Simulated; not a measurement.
# Ti3C2: a trial structure relaxed, part 2 of 2

Aim: relax a trial structure of Ti3C2 and see where it ends.

DFT PBE, scalar-relativistic, plane waves, PAW.

## 4. Spin check on a coarse mesh

The input, input.yaml:

```yaml
crystal:
  lattice:
    - [4.3021925722, 0.0, 0.0]
    - [-2.1510962861, 3.7258080595, 0.0]
    - [0.0, 0.0, 4.0731922839]
  atoms:
    - { symbol: Ti, position: [0.3333333333, 0.6666666667, 0.5], spin: 1.0 }
    - { symbol: Ti, position: [0.6666666667, 0.3333333333, 0.5], spin: 1.0 }
    - { symbol: Ti, position: [0.0, 0.0, 0.0], spin: 1.0 }
    - { symbol: C, position: [0.3333333333, 0.6666666667, 0.0] }
    - { symbol: C, position: [0.6666666667, 0.3333333333, 0.0] }
basis:
  ecutwfc: 420
kpoints:
  mp_grid: { grid: [6, 6, 4] }
hamiltonian:
  xc: pbe
scf:
  occupations: { method: gaussian, width: 0.1 }
  lower_state_search: "off"
output:
  forces: true
  stress: true
  eigenvalues: true
  populations: true
magnetization:
  spin_polarized: true
```

Command:

```sh
$ dft run input.yaml --threads 1 --pin off --max-ram 2560MiB --backend cpu --events-out ev --progress --plain --runs-dir out
```

The program printed (excerpt; [...] marks lines left out):

```text
[...]
SCF converged after 23 iterations
Magnetization: 0.0005 μB (22.0002 up, 21.9998 down)
Absolute magnetization: 0.0007 μB (∫|ρ↑−ρ↓|, with the PAW one-centre terms)
Spin contamination: 0.0000 ħ² per cell (⟨S²⟩ above its minimum at these occupations)
Per-site moments (μB) at R_I (Å): [(0.00018111539364138907, 0.8400959085543751), (0.00018111539364122704, 0.8400959085543751), (-4.531464014962442e-5, 1.024597216362214), (-1.362727702766177e-5, 0.8400959085543751), (-1.3627277027681577e-5, 0.8400959085543751)]
Free energy (F): -7996.533326 eV
[...]
E sigma→0 (E₀):  -7996.516424 eV
Entropy (-TS):   -0.033804 eV (-6.761 meV/atom)
Fermi energy:    12.296609 eV
[...]
--- Forces (eV/Å), atoms counted from 1 ---
  atom   1  Ti     0.00000000     0.00000000     0.00000000
  atom   2  Ti     0.00000000    -0.00000000     0.00000000
  atom   3  Ti     0.00000000     0.00000000     0.00000000
  atom   4  C     -0.00000000     0.00000000     0.00000000
  atom   5  C     -0.00000000    -0.00000000     0.00000000
[...]
--- Stress (GPa, compression-positive) ---
       -0.101050      -0.000000      -0.000000
       -0.000000      -0.101050      -0.000000
       -0.000000      -0.000000      -0.033713
  P = ⅓ Tr σ = -0.0786 GPa (-0.786 kbar)
--- Band table (eV; the first three rows and the last of 42) ---
[...]
--- Löwdin populations: 5 sites ---
  site symbol       q [e]    m [muB]
     0     Ti     11.6099     0.0003
     1     Ti     11.6099     0.0003
     2     Ti     11.1844    -0.0001
     3      C      4.6787    -0.0000
     4      C      4.6787    -0.0000
  spilling = 0.005415 (of n_electrons = 44.000000)
```

Run time: 12 s. Hardware: 1 thread of Intel Xeon Platinum 8259CL at 2.50GHz (Skylake/Cascade Lake), shared host; peak memory 0.43 GiB.

By site:

```csv
atom,Löwdin electrons
Ti1,11.61
Ti2,11.61
Ti3,11.18
C4,4.68
C5,4.68
```

The Löwdin counts miss 0.24 of the 44 electrons, which the atomic orbitals do not span, so they are no charges.

The same cell is solved with trial moments on Ti. The largest site moment that stays is 0.00 μB and the cell's total 0.00 μB. The workflow keeps spin only above 0.25 μB on a site, so the next run goes without spin.

## 5. Relaxation on the finer mesh

The end of the coarse run is made exact in the group found at a tolerance of 0.06 Å and reduced to its primitive cell.

The input, input.yaml:

```yaml
crystal:
  lattice:
    - [4.3021925722, 0.0, 0.0]
    - [-2.1510962861, 3.7258080595, 0.0]
    - [0.0, 0.0, 4.0731922839]
  atoms:
    - { symbol: Ti, position: [0.3333333333, 0.6666666667, 0.5] }
    - { symbol: Ti, position: [0.6666666667, 0.3333333333, 0.5] }
    - { symbol: Ti, position: [0.0, 0.0, 0.0] }
    - { symbol: C, position: [0.3333333333, 0.6666666667, 0.0] }
    - { symbol: C, position: [0.6666666667, 0.3333333333, 0.0] }
basis:
  ecutwfc: 420
kpoints:
  mp_grid: { grid: [12, 12, 10] }
hamiltonian:
  xc: pbe
scf:
  occupations: { method: gaussian, width: 0.1 }
output:
  forces: true
  stress: true
  eigenvalues: true
relax:
  adjacent_minimum: "off"
  f_tol: 0.01
  max_steps: 80
  cell: { stress_tol: 0.05 }
```

Command:

```sh
$ dft run input.yaml --threads 1 --pin off --max-ram 2560MiB --backend cpu --events-out ev --progress --plain --runs-dir out
```

The program printed:

```text
Warning: RAYON_NUM_THREADS=1 ignored (pool sized by the plan → 1); use --threads N
[... 9 set-up lines as earlier in the session ...]
Crystal: 5 atoms, lattice volume = 65.290 Å³
Basis set: ecut = 420 eV, 1267 PW (Γ), exchange–correlation on 60×60×60 points (8 copies of the dense FFT grid, shifted against one another)
Bands: 27, of which v1, the nominal top of the filled ones, is band 22 counted from 1 (21 counted from 0)
Symmetry: 24 space group operations
Space group: P6/mmm (ITA 191), of the structure as read, at distance tolerance 4.0e-5 Å
k-points: 114 of 1440
[... 8 set-up lines as earlier in the session ...]
SCF iter   1: F=—  HF=-7996.579585 eV  |F-HF|=—  |Δ(HF+E_count)|=         —  Δρ=2.21e-2  dr2=6.61e-1  ethr=1.77e-3  ⟨swp⟩=4.1  Hψ=12132  notcnv=0
preconditioner: auto → Kerker (q_TF=auto, 2.555 Å⁻¹)  [metal: Δε(μ)=0.002 eV  Ē_g=4.535 eV  σ=0.100 eV  W_gap=0.01  n_scr=20 (ndim 8)  ℏωp=20.6 eV  f_vac=0.000  D(μ)=6.52/eV (n_scr^D=82)]
SCF iter   2: F=—  HF=-7996.541818 eV  |F-HF|=—  |Δ(HF+E_count)|=   3.78e-2  Δρ=9.34e-3  dr2=1.11e-1  ethr=1.50e-3  ⟨swp⟩=1.8  Hψ=4096  notcnv=0  defer=3
SCF iter   3: F=—  HF=-7996.533418 eV  |F-HF|=—  |Δ(HF+E_count)|=   8.40e-3  Δρ=1.57e-3  dr2=1.49e-3  ethr=2.53e-4  ⟨swp⟩=1.8  Hψ=3355  notcnv=0  defer=8
SCF iter   4: F=—  HF=-7996.533414 eV  |F-HF|=—  |Δ(HF+E_count)|=   4.07e-6  Δρ=3.93e-4  dr2=9.88e-5  ethr=3.40e-6  ⟨swp⟩=2.0  Hψ=3548  notcnv=0  defer=8
SCF iter   5: F=—  HF=-7996.533364 eV  |F-HF|=—  |Δ(HF+E_count)|=   5.05e-5  Δρ=7.66e-5  dr2=3.52e-6  ethr=2.25e-7  ⟨swp⟩=2.2  Hψ=3697  notcnv=0  defer=11
SCF iter   6: F=—  HF=-7996.533364 eV  |F-HF|=—  |Δ(HF+E_count)|=   3.02e-7  Δρ=1.81e-5  dr2=2.43e-7  ethr=8.00e-9  ⟨swp⟩=2.2  Hψ=3745  notcnv=0  defer=12
SCF iter   7: F=-7996.533364 eV  HF=-7996.533364 eV  |F-HF|=1.97e-8  |Δ(HF+E_count)|=   3.66e-9  Δρ=5.69e-6  dr2=3.52e-8  ethr=2.27e-10  ⟨swp⟩=5.5  Hψ=10764  notcnv=0
SCF 1 converged in 7 iterations: F = -7996.533364 eV  dr2 = 3.52e-8
relax step   1: F+E_penalty+E_count = -7996.53336405 eV  Δ(F+E_penalty+E_count) = +0.000e0 eV  max|allowed force component| = 6.069e-16 eV/Å  Δτ_max = 0.0000 Å  P = -0.544 GPa  Ω = 65.290 Å³  (7 SCF iters, dr2 threshold 1.00e-7 eV, accepted)
Crystal: 5 atoms, lattice volume = 64.902 Å³
[... 2 set-up lines as earlier in the session ...]
iter 1 solved again at ethr=2.10e-5 eV; its pass at ethr=3.10e-3 eV (dr2=9.24e-3 eV) is discarded
SCF iter   1: F=—  HF=-7996.536167 eV  |F-HF|=—  |Δ(HF+E_count)|=         —  Δρ=2.52e-3  dr2=9.20e-3  ethr=2.10e-5  ⟨swp⟩=1.0  Hψ=14722  notcnv=0
preconditioner: auto → Kerker (q_TF=auto, 2.557 Å⁻¹)  [metal: Δε(μ)=0.008 eV  Ē_g=4.553 eV  σ=0.100 eV  W_gap=0.05  n_scr=20 (ndim 8)  ℏωp=20.6 eV  f_vac=0.000  D(μ)=6.22/eV (n_scr^D=70)]
SCF iter   2: F=—  HF=-7996.535689 eV  |F-HF|=—  |Δ(HF+E_count)|=   4.78e-4  Δρ=9.27e-4  dr2=1.30e-3  ethr=2.09e-5  ⟨swp⟩=1.0  Hψ=3080  notcnv=0
SCF iter   3: F=—  HF=-7996.535608 eV  |F-HF|=—  |Δ(HF+E_count)|=   8.05e-5  Δρ=1.45e-4  dr2=1.24e-5  ethr=2.96e-6  ⟨swp⟩=1.3  Hψ=3140  notcnv=0
SCF iter   4: F=—  HF=-7996.535546 eV  |F-HF|=—  |Δ(HF+E_count)|=   6.27e-5  Δρ=2.65e-5  dr2=3.19e-7  ethr=2.82e-8  ⟨swp⟩=2.1  Hψ=3869  notcnv=0
iter 5 did not close the SCF: its close was put off for the readings that it lacked (scf_convergence_deferred on its scf_iter line)
SCF iter   5: F=-7996.535546 eV  HF=-7996.535546 eV  |F-HF|=6.83e-9  |Δ(HF+E_count)|=   6.03e-8  Δρ=4.89e-6  dr2=1.55e-8  ethr=7.26e-10  ⟨swp⟩=1.9  Hψ=3699  notcnv=0
SCF iter   6: F=-7996.535546 eV  HF=-7996.535546 eV  |F-HF|=1.94e-10  |Δ(HF+E_count)|=  7.36e-10  Δρ=9.66e-7  dr2=6.23e-10  ethr=3.52e-11  ⟨swp⟩=1.6  Hψ=7772  notcnv=0
SCF 2 converged in 6 iterations: F = -7996.535546 eV  dr2 = 6.23e-10
relax step   2: F+E_penalty+E_count = -7996.53554584 eV  Δ(F+E_penalty+E_count) = -2.182e-3 eV  max|allowed force component| = 5.218e-16 eV/Å  Δτ_max = 0.0000 Å  P = -0.009 GPa  Ω = 64.902 Å³  energy of the carried Pulay correction = +3.664e-4 eV  (6 SCF iters, dr2 threshold 5.00e-7 eV, accepted)
Crystal: 5 atoms, lattice volume = 64.839 Å³
Basis set: ecut = 420 eV, 1243 PW (Γ), exchange–correlation on 60×60×60 points (8 copies of the dense FFT grid, shifted against one another)
iter 1 solved again at ethr=6.23e-6 eV; its pass at ethr=3.10e-3 eV (dr2=2.74e-3 eV) is discarded
SCF iter   1: F=—  HF=-7996.536063 eV  |F-HF|=—  |Δ(HF+E_count)|=         —  Δρ=1.39e-3  dr2=2.73e-3  ethr=6.23e-6  ⟨swp⟩=1.0  Hψ=14206  notcnv=0
preconditioner: auto → Kerker (q_TF=auto, 2.558 Å⁻¹)  [metal: Δε(μ)=0.008 eV  Ē_g=4.551 eV  σ=0.100 eV  W_gap=0.04  n_scr=20 (ndim 8)  ℏωp=20.6 eV  f_vac=0.000  D(μ)=6.22/eV (n_scr^D=70)]
SCF iter   2: F=—  HF=-7996.535890 eV  |F-HF|=—  |Δ(HF+E_count)|=   1.73e-4  Δρ=5.04e-4  dr2=3.67e-4  ethr=6.20e-6  ⟨swp⟩=1.0  Hψ=3083  notcnv=0
SCF iter   3: F=—  HF=-7996.535797 eV  |F-HF|=—  |Δ(HF+E_count)|=   9.37e-5  Δρ=7.84e-5  dr2=3.02e-6  ethr=8.35e-7  ⟨swp⟩=1.3  Hψ=3127  notcnv=0
iter 4 did not close the SCF: its close was put off for the readings that it lacked (scf_convergence_deferred on its scf_iter line)
SCF iter   4: F=-7996.535796 eV  HF=-7996.535796 eV  |F-HF|=3.79e-8  |Δ(HF+E_count)|=   6.46e-8  Δρ=1.48e-5  dr2=1.16e-7  ethr=6.86e-9  ⟨swp⟩=2.1  Hψ=3802  notcnv=0
iter 5 did not close the SCF: its close was put off for the readings that it lacked (scf_convergence_deferred on its scf_iter line)
SCF iter   5: F=-7996.535796 eV  HF=-7996.535796 eV  |F-HF|=1.00e-8  |Δ(HF+E_count)|=   4.63e-9  Δρ=4.69e-6  dr2=1.75e-8  ethr=2.63e-10  ⟨swp⟩=2.0  Hψ=4002  notcnv=0
SCF iter   6: F=-7996.535796 eV  HF=-7996.535796 eV  |F-HF|=6.31e-10  |Δ(HF+E_count)|=  4.98e-10  Δρ=1.22e-6  dr2=1.23e-9  ethr=3.98e-11  ⟨swp⟩=1.7  Hψ=7606  notcnv=0
SCF 3 converged in 6 iterations: F = -7996.535796 eV  dr2 = 1.23e-9
relax step   3: F+E_penalty+E_count = -7996.53579646 eV  Δ(F+E_penalty+E_count) = -2.506e-4 eV  max|allowed force component| = 3.851e-16 eV/Å  Δτ_max = 0.0000 Å  P = -0.073 GPa  Ω = 64.839 Å³  energy of the carried Pulay correction = +4.130e-4 eV  (6 SCF iters, dr2 threshold 5.00e-7 eV, accepted)
Crystal: 5 atoms, lattice volume = 64.814 Å³
iter 1 solved again at ethr=8.30e-8 eV; its pass at ethr=3.10e-3 eV (dr2=3.65e-5 eV) is discarded
SCF iter   1: F=—  HF=-7996.535902 eV  |F-HF|=—  |Δ(HF+E_count)|=         —  Δρ=1.77e-4  dr2=3.74e-5  ethr=8.30e-8  ⟨swp⟩=1.8  Hψ=16004  notcnv=0
preconditioner: auto → Kerker (q_TF=auto, 2.558 Å⁻¹)  [metal: Δε(μ)=0.004 eV  Ē_g=4.558 eV  σ=0.100 eV  W_gap=0.02  n_scr=20 (ndim 8)  ℏωp=20.6 eV  f_vac=0.000  D(μ)=6.15/eV (n_scr^D=70)]
SCF iter   2: F=—  HF=-7996.535838 eV  |F-HF|=—  |Δ(HF+E_count)|=   6.43e-5  Δρ=5.45e-5  dr2=3.51e-6  ethr=8.30e-8  ⟨swp⟩=1.7  Hψ=3228  notcnv=0
SCF iter   3: F=—  HF=-7996.535837 eV  |F-HF|=—  |Δ(HF+E_count)|=   5.00e-7  Δρ=1.22e-5  dr2=9.68e-8  ethr=7.97e-9  ⟨swp⟩=1.8  Hψ=3280  notcnv=0
iter 4 did not close the SCF: its close was put off for the readings that it lacked (scf_convergence_deferred on its scf_iter line)
SCF iter   4: F=-7996.535837 eV  HF=-7996.535837 eV  |F-HF|=4.05e-9  |Δ(HF+E_count)|=   7.28e-9  Δρ=4.24e-6  dr2=8.92e-9  ethr=2.20e-10  ⟨swp⟩=2.0  Hψ=3930  notcnv=0
iter 5 did not close the SCF: its close was put off for the readings that it lacked (scf_convergence_deferred on its scf_iter line)
SCF iter   5: F=-7996.535837 eV  HF=-7996.535837 eV  |F-HF|=5.51e-10  |Δ(HF+E_count)|=  4.18e-11  Δρ=1.19e-6  dr2=9.70e-10  ethr=2.03e-11  ⟨swp⟩=2.1  Hψ=4006  notcnv=0
SCF iter   6: F=-7996.535837 eV  HF=-7996.535837 eV  |F-HF|=1.10e-10  |Δ(HF+E_count)|=  1.27e-11  Δρ=3.72e-7  dr2=1.37e-10  ethr=2.20e-12  ⟨swp⟩=1.1  Hψ=7605  notcnv=0
SCF 4 converged in 6 iterations: F = -7996.535837 eV  dr2 = 1.37e-10
relax step   4: F+E_penalty+E_count = -7996.53583730 eV  Δ(F+E_penalty+E_count) = -4.085e-5 eV  max|allowed force component| = 6.106e-16 eV/Å  Δτ_max = 0.0000 Å  P = +0.009 GPa  Ω = 64.814 Å³  energy of the carried Pulay correction = +4.407e-4 eV  (6 SCF iters, dr2 threshold 8.92e-8 eV, accepted)
[... 1 set-up line as earlier in the session ...]
iter 1 solved again at ethr=9.76e-8 eV; its pass at ethr=3.10e-3 eV (dr2=4.30e-5 eV) is discarded
SCF iter   1: F=—  HF=-7996.535477 eV  |F-HF|=—  |Δ(HF+E_count)|=         —  Δρ=2.23e-5  dr2=7.16e-8  ethr=9.76e-8  ⟨swp⟩=3.0  Hψ=19148  notcnv=0
preconditioner: auto → Kerker (q_TF=auto, 2.558 Å⁻¹)  [metal: Δε(μ)=0.012 eV  Ē_g=4.556 eV  σ=0.100 eV  W_gap=0.07  n_scr=20 (ndim 8)  ℏωp=20.6 eV  f_vac=0.000  D(μ)=6.15/eV (n_scr^D=70)]
SCF iter   2: F=—  HF=-7996.535418 eV  |F-HF|=—  |Δ(HF+E_count)|=   5.92e-5  Δρ=1.21e-5  dr2=1.73e-8  ethr=1.63e-10  ⟨swp⟩=2.1  Hψ=5525  notcnv=0
SCF iter   3: F=—  HF=-7996.535418 eV  |F-HF|=—  |Δ(HF+E_count)|=   4.37e-8  Δρ=2.60e-6  dr2=4.38e-9  ethr=3.92e-11  ⟨swp⟩=2.0  Hψ=4221  notcnv=0
SCF iter   4: F=—  HF=-7996.535418 eV  |F-HF|=—  |Δ(HF+E_count)|=  4.01e-10  Δρ=9.71e-7  dr2=4.10e-10  ethr=9.96e-12  ⟨swp⟩=1.8  Hψ=3265  notcnv=0
iter 5 did not close the SCF: its close was put off for the readings that it lacked (scf_convergence_deferred on its scf_iter line)
SCF iter   5: F=-7996.535418 eV  HF=-7996.535418 eV  |F-HF|=9.09e-13  |Δ(HF+E_count)|=  1.52e-10  Δρ=9.12e-8  dr2=1.97e-12  ethr=1.00e-12  ⟨swp⟩=2.0  Hψ=4146  notcnv=0
SCF iter   6: F=-7996.535418 eV  HF=-7996.535418 eV  |F-HF|=0.00e0  |Δ(HF+E_count)|=    0.00e0  Δρ=2.71e-8  dr2=5.84e-13  ethr=1.00e-12  ⟨swp⟩=2.1  Hψ=9134  notcnv=0
SCF 5 converged in 6 iterations: F = -7996.535418 eV  dr2 = 5.84e-13
relax step   5: F+E_penalty+E_count = -7996.53541760 eV  Δ(F+E_penalty+E_count) = +4.197e-4 eV  max|allowed force component| = 5.588e-16 eV/Å  Δτ_max = 0.0000 Å  P = +0.000 GPa  Ω = 64.814 Å³  stress off target by 9.30e-3 GPa  SCF on the basis re-selected at this cell (its energy is not comparable with the rows above)  (6 SCF iters)
basis re-selected at this cell: Δ(F+E_penalty+E_count) = +4.197e-4 eV, ΔP = -0.008 GPa vs the last step (what re-selecting the basis moved, of the pressure what is left beyond the Pulay correction that the steps carried, after the strain that the cell walked since its last selection, with what the two solves' SCF thresholds leave and, on support functions, any second-order correction that the steps lacked; it is no measure of the basis error at this ecutwfc). This SCF's stress stands 9.30e-3 GPa from its target on what of the cell is left free (relax.cell.stress_tol is 5.00e-2 GPa) and its largest allowed force component is 5.59e-16 eV/Å (relax.f_tol is 1.00e-2 eV/Å): within both
SCF converged after 6 iterations
Free energy (F): -7996.535418 eV
Harris-Foulkes:  -7996.535418 eV  (|F-HF|=0.00e0)
Internal energy: -7996.504651 eV  (E = F + TS)
E sigma→0 (E₀):  -7996.520034 eV
Entropy (-TS):   -0.030766 eV (-6.153 meV/atom)
Fermi energy:    12.414712 eV
--- Per-component energies (eV) ---
  E_band       = -447.186304
  E_kinetic    = 988.210925
  E_local      = -2677.099112  (includes V_loc(G=0)·N_el)
  E_nonlocal   = 80.680979
  E_hartree    = 1084.934529
  E_xc         = -387.395904
  E_vxc        = -483.535746  (∫ρ·V_xc dr)
  E_paw        = -3340.397763  (= ΣΔE_a)
  E_vpaw       = -525.312752  (= ΣTr[D̂ρ^β])
  E_aug_tail   = 0.000373  (compensation charges beyond the density's cutoff)
  E_ewald      = -3745.438678
  E_smearing   = -0.030766  (= −TS)
  E_closure    = 0.000000  (closes the sum)
  Σ components = -7996.535418   (vs F -7996.535418, Δ=0.00e0)
--- Forces (eV/Å), atoms counted from 1 ---
  atom   1  Ti     0.00000000     0.00000000    -0.00000000
  atom   2  Ti    -0.00000000    -0.00000000     0.00000000
  atom   3  Ti     0.00000000    -0.00000000     0.00000000
  atom   4  C     -0.00000000     0.00000000    -0.00000000
  atom   5  C     -0.00000000    -0.00000000     0.00000000
  max |Σ_I F_I| component: 2.22e-16 eV/Å
--- Stress (GPa, compression-positive) ---
       -0.004170       0.000000       0.000000
        0.000000      -0.004170      -0.000000
        0.000000      -0.000000       0.009299
  P = ⅓ Tr σ = 0.0003 GPa (0.003 kbar)
--- Band table (eV; the first three rows and the last of 114) ---
  k-point 0: bands = ["-44.4922", "-43.8033", "-43.4458", "-20.8505", "-20.6471", "-20.6471", "-20.5219", "-20.5219", "-19.9758", "-19.7088", "-19.6027", "-19.6027", "0.4638", "5.0775", "8.8192", "8.8192", "9.2867", "10.6533", "11.9916", "11.9916", "12.8455", "12.8455", "13.0467", "13.0467", "13.8755", "13.8755", "14.0090"]
  k-point 1: bands = ["-44.4921", "-43.8033", "-43.4458", "-20.8502", "-20.6466", "-20.6466", "-20.5217", "-20.5217", "-19.9793", "-19.7097", "-19.6031", "-19.6031", "0.5415", "5.1654", "8.7257", "8.7257", "9.2479", "10.4330", "11.9638", "11.9638", "12.9587", "12.9587", "12.9960", "12.9960", "13.5429", "13.9058", "13.9058"]
  k-point 2: bands = ["-44.4918", "-43.8036", "-43.4457", "-20.8493", "-20.6453", "-20.6453", "-20.5210", "-20.5210", "-19.9883", "-19.7119", "-19.6041", "-19.6041", "0.7580", "5.4165", "8.5072", "8.5072", "8.9451", "10.1376", "11.8979", "11.8979", "12.5568", "12.7439", "12.7439", "13.3168", "13.3168", "14.0406", "14.0406"]
  k-point 113: bands = ["-44.4903", "-43.6272", "-43.6272", "-20.8929", "-20.6630", "-20.6630", "-20.6002", "-20.0657", "-20.0657", "-19.8523", "-19.8523", "-19.4686", "3.2865", "3.2865", "7.1825", "8.8283", "8.8283", "10.6438", "10.9723", "10.9723", "12.2280", "12.2280", "13.4501", "13.4501", "13.5862", "14.1855", "14.2914"]
--- Relaxed structure (4 steps of the walk, 4 accepted, 1 SCFs on fresh bases) ---
  F+E_penalty+E_count = -7996.53541760 eV   max|allowed force component| = 5.588e-16 eV/Å   (the final SCF, on the basis selected at the relaxed cell)
  cell:  # Å, volume = 64.8145 Å³
    - [4.282929201656853, -1.6461594771819602e-33, 1.7147494553978748e-34]
    - [-2.1414646008284266, 3.7091254912450404, -1.1543780455989556e-34]
    - [1.6234755030909168e-34, -3.246951006181834e-35, 4.079994003936396]
  atoms:
    - { symbol: Ti, position: [0.33333333333333326, 0.6666666666666665, 0.49999999999999994] }
    - { symbol: Ti, position: [0.6666666666666665, 0.33333333333333326, 0.49999999999999994] }
    - { symbol: Ti, position: [1.4506559009122055e-34, -6.202992468633698e-35, 1.0295115178936058e-84] }
    - { symbol: C, position: [0.33333333333333326, 0.6666666666666665, -2.6727647100921956e-51] }
    - { symbol: C, position: [0.6666666666666665, 0.33333333333333326, -5.345529420184391e-51] }
```

It took 61 s on 1 thread of Intel Xeon Platinum 8259CL at 2.50GHz (Skylake/Cascade Lake), shared host; peak memory 0.52 GiB.

Step by step:

```csv
step,E - E(step 1) (eV/cell),largest force component (eV/Å),pressure (GPa),volume (Å³)
1,0.0000,0.0000,-0.54,65.29
2,-0.0022,0.0000,-0.01,64.90
3,-0.0024,0.0000,-0.07,64.84
4,-0.0025,0.0000,0.01,64.81
5,-0.0021,0.0000,0.00,64.81
```

Step 1 is the start. Step 5 repeats the geometry before it on a plane-wave basis chosen anew for that cell, so its energy need not be comparable with the rows above.

|  | before | after | change |
| --- | --- | --- | --- |
| a (Å) | 4.302 | 4.283 | -0.4 % |
| b (Å) | 4.302 | 4.283 | -0.4 % |
| c (Å) | 4.073 | 4.080 | +0.2 % |
| volume (Å³/atom) | 13.06 | 12.96 | -0.7 % |
| shortest distance (Å) | 2.037 | 2.040 | +0.2 % |
| space group (0.01 Å) | P6/mmm | P6/mmm | same |

The run keeps the 24 symmetry operations of the start, so it could not have lowered the symmetry.

## 6. Changing settings: preconditioner kerker

Edit input.yaml of step 5 so:

```diff
@@ -2,5 +2,5 @@
   lattice:
-    - [4.3021925722, 0.0, 0.0]
-    - [-2.1510962861, 3.7258080595, 0.0]
-    - [0.0, 0.0, 4.0731922839]
+    - [4.2829292017, 0.0, 0.0]
+    - [-2.1414646008, 3.7091254912, 0.0]
+    - [0.0, 0.0, 4.0799940039]
   atoms:
@@ -19,10 +19,6 @@
   occupations: { method: gaussian, width: 0.1 }
+  mixing: { preconditioner: kerker }
 output:
   forces: true
+  eigenvalues: true
   stress: true
-  eigenvalues: true
-relax:
-  adjacent_minimum: "off"
-  f_tol: 0.01
-  max_steps: 80
-  cell: { stress_tol: 0.05 }
```

Command:

```sh
$ dft run input.yaml --threads 1 --pin off --max-ram 2560MiB --backend cpu --events-out ev --progress --plain --runs-dir out
```

The program printed (excerpt; [...] marks lines left out):

```text
Warning: RAYON_NUM_THREADS=1 ignored (pool sized by the plan → 1); use --threads N
[...]
[... 4 set-up lines as earlier in the session ...]
[...]
Crystal: 5 atoms, lattice volume = 64.814 Å³
Basis set: ecut = 420 eV, 1243 PW (Γ), exchange–correlation on 60×60×60 points (8 copies of the dense FFT grid, shifted against one another)
Bands: 27, of which v1, the nominal top of the filled ones, is band 22 counted from 1 (21 counted from 0)
[... 2 set-up lines as earlier in the session ...]
k-points: 114 of 1440
[...]
SCF iter   1: F=—  HF=-7996.584789 eV  |F-HF|=—  |Δ(HF+E_count)|=         —  Δρ=2.29e-2  dr2=7.16e-1  ethr=1.77e-3  ⟨swp⟩=4.0  Hψ=12176  notcnv=0
[...]
the search or the solves at the SCF's close seem to have found levels that the self-consistency loop had missed (the run counts 1). By its estimate they hold under 1e-12 electrons; where the run keeps them, the occupations were computed again with them
[...]
SCF converged after 10 iterations
Free energy (F): -7996.535418 eV
[...]
E sigma→0 (E₀):  -7996.520035 eV
Entropy (-TS):   -0.030766 eV (-6.153 meV/atom)
Fermi energy:    12.414719 eV
[...]
--- Forces (eV/Å), atoms counted from 1 ---
  atom   1  Ti     0.00000000     0.00000000     0.00000000
  atom   2  Ti     0.00000000    -0.00000000     0.00000000
  atom   3  Ti     0.00000000     0.00000000     0.00000000
  atom   4  C      0.00000000     0.00000000     0.00000000
  atom   5  C     -0.00000000    -0.00000000     0.00000000
[...]
--- Stress (GPa, compression-positive) ---
       -0.003970       0.000000       0.000000
        0.000000      -0.003970       0.000000
        0.000000       0.000000       0.008707
  P = ⅓ Tr σ = 0.0003 GPa (0.003 kbar)
--- Band table (eV; the first three rows and the last of 114) ---
[... band rows left out ...]
[...]
```

Run time: 16 s. Hardware: 1 thread of Intel Xeon Platinum 8259CL at 2.50GHz (Skylake/Cascade Lake), shared host; peak memory 0.5 GiB.

```csv
run,ending,energy change,pressure (GPa),gap (eV),force (eV/Å),cycles,time
step 5,converged,0,0.0,0.00,0.00,-,61 s
variant,converged,0.0 meV/atom,0.0,0.00,0.00,10,16 s
```

Same state: the changed mixing leaves the energy within 0.5 meV/atom.

## 7. Outcome

This closing draws on all 2 parts. Changes of volume or cell count from the first structure of part 1.

| quantity | value |
| --- | --- |
| symmetry at the end (tolerance 0.05 Å) | space group P6/mmm (No. 191) |
| conventional cell | a = 4.283 Å, b = 4.283 Å, c = 4.080 Å, α = 90.00°, β = 90.00°, γ = 120.00° |
| volume | 12.96 Å³/atom |
| energy over the elements | +0.87 eV/atom |
| gap on the mesh | none (metal) |

In words: The symmetry goes from space group P6mm (No. 183) to space group P6/mmm (No. 191), and the volume per atom shrinks by 13.4 % from the first guess. The formation energy is positive, so the separate elements lie lower. No finished test with a distortion of lower symmetry is shown, so the end may be a saddle point. Other magnetic orders were not searched.
